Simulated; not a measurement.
# C3H11B: the cost of one run

The runs use an electronic-structure code, Gaussian basis; PBE0-D4, def2-SVP first, then def2-TZVP.

152 further runs of the same task are left out: 152 set aside as unsound or not needed. Runs told in other sessions of the task aren't counted.

### 1 The starting structure

The guess: 15 atoms, charge 0, spin multiplicity 1.

Atoms are counted from 1 here; the program's logs count them from 0.

Bond lengths: B1–C2 1.785 Å, B1–H4 1.180 Å, B1–H5 1.180 Å, B1–H6 1.206 Å, B1–C7 1.773 Å, C2–C3 1.529 Å, C2–H8 1.089 Å, C2–H9 1.094 Å, C3–H10 1.090 Å, C3–H11 1.090 Å, C3–H12 1.088 Å, C7–H13 1.084 Å, C7–H14 1.089 Å, C7–H15 1.089 Å. Angles: C2–B1–H4 107.6°, C2–B1–H5 107.3°, C2–B1–H6 54.7°, C2–B1–C7 109.1°, H4–B1–H5 116.9°, H4–B1–H6 122.2°, H4–B1–C7 108.0°, H5–B1–H6 120.9°, H5–B1–C7 107.9°, H6–B1–C7 54.4°, B1–C2–C3 117.3°, B1–C2–H8 98.8°, B1–C2–H9 115.0°, C3–C2–H8 108.3°, C3–C2–H9 109.9°, H8–C2–H9 106.0°, C2–C3–H10 111.8°, C2–C3–H11 111.0° and more.

As a file:

```xyz
15
C3H11B
B    -0.4552    1.0554   -0.1010
C     0.3984    0.0111    1.0687
C     0.0165   -1.4692    1.0948
H    -1.6121    0.8657    0.0293
H    -0.0731    2.1587    0.0710
H     0.3135    0.1711   -0.3874
C    -0.0031    0.5740   -1.7463
H     0.0472    0.4719    1.9904
H     1.4873    0.1158    1.0744
H     0.4226   -2.0082    0.2384
H     0.3917   -1.9538    1.9964
H    -1.0658   -1.5810    1.0810
H    -0.5887    1.2834   -2.3206
H    -0.3169   -0.4197   -2.0614
H     1.0379    0.7248   -2.0278
```

Distances that are to change: B1–C7 1.77 Å, C2–H6 1.47 Å, B1–C2 1.79 Å, H6–C7 1.45 Å.

### 2 Constrained relaxation of the guess

The input, hold/in.yaml:

```yaml
crystal:
  periodic: [false, false, false]
  atoms:
    - {symbol: B, position_ang: [-0.455200, 1.055400, -0.101000]}
    - {symbol: C, position_ang: [0.398400, 0.011100, 1.068700]}
    - {symbol: C, position_ang: [0.016500, -1.469200, 1.094800]}
    - {symbol: H, position_ang: [-1.612100, 0.865700, 0.029300]}
    - {symbol: H, position_ang: [-0.073100, 2.158700, 0.071000]}
    - {symbol: H, position_ang: [0.313500, 0.171100, -0.387400]}
    - {symbol: C, position_ang: [-0.003100, 0.574000, -1.746300]}
    - {symbol: H, position_ang: [0.047200, 0.471900, 1.990400]}
    - {symbol: H, position_ang: [1.487300, 0.115800, 1.074400]}
    - {symbol: H, position_ang: [0.422600, -2.008200, 0.238400]}
    - {symbol: H, position_ang: [0.391700, -1.953800, 1.996400]}
    - {symbol: H, position_ang: [-1.065800, -1.581000, 1.081000]}
    - {symbol: H, position_ang: [-0.588700, 1.283400, -2.320600]}
    - {symbol: H, position_ang: [-0.316900, -0.419700, -2.061400]}
    - {symbol: H, position_ang: [1.037900, 0.724800, -2.027800]}
basis:
  gaussian: {orbitals: def2-SVP}
hamiltonian: {xc: pbe0, dispersion: d4}
relax: {f_tol: 0.04, max_steps: 150, escape_saddle: false, constraints: [{distance: [0, 6]}, {distance: [1, 5]}, {distance: [0, 1]}, {distance: [5, 6]}]}
```

Run with:

```sh
$ dft run in.yaml --threads 4 --pin off --events-out ev --progress --plain --max-ram 9574MiB
```

**Question.** How long does this run take on 4 threads of Arm Neoverse V1, shared host?

About 11 s.
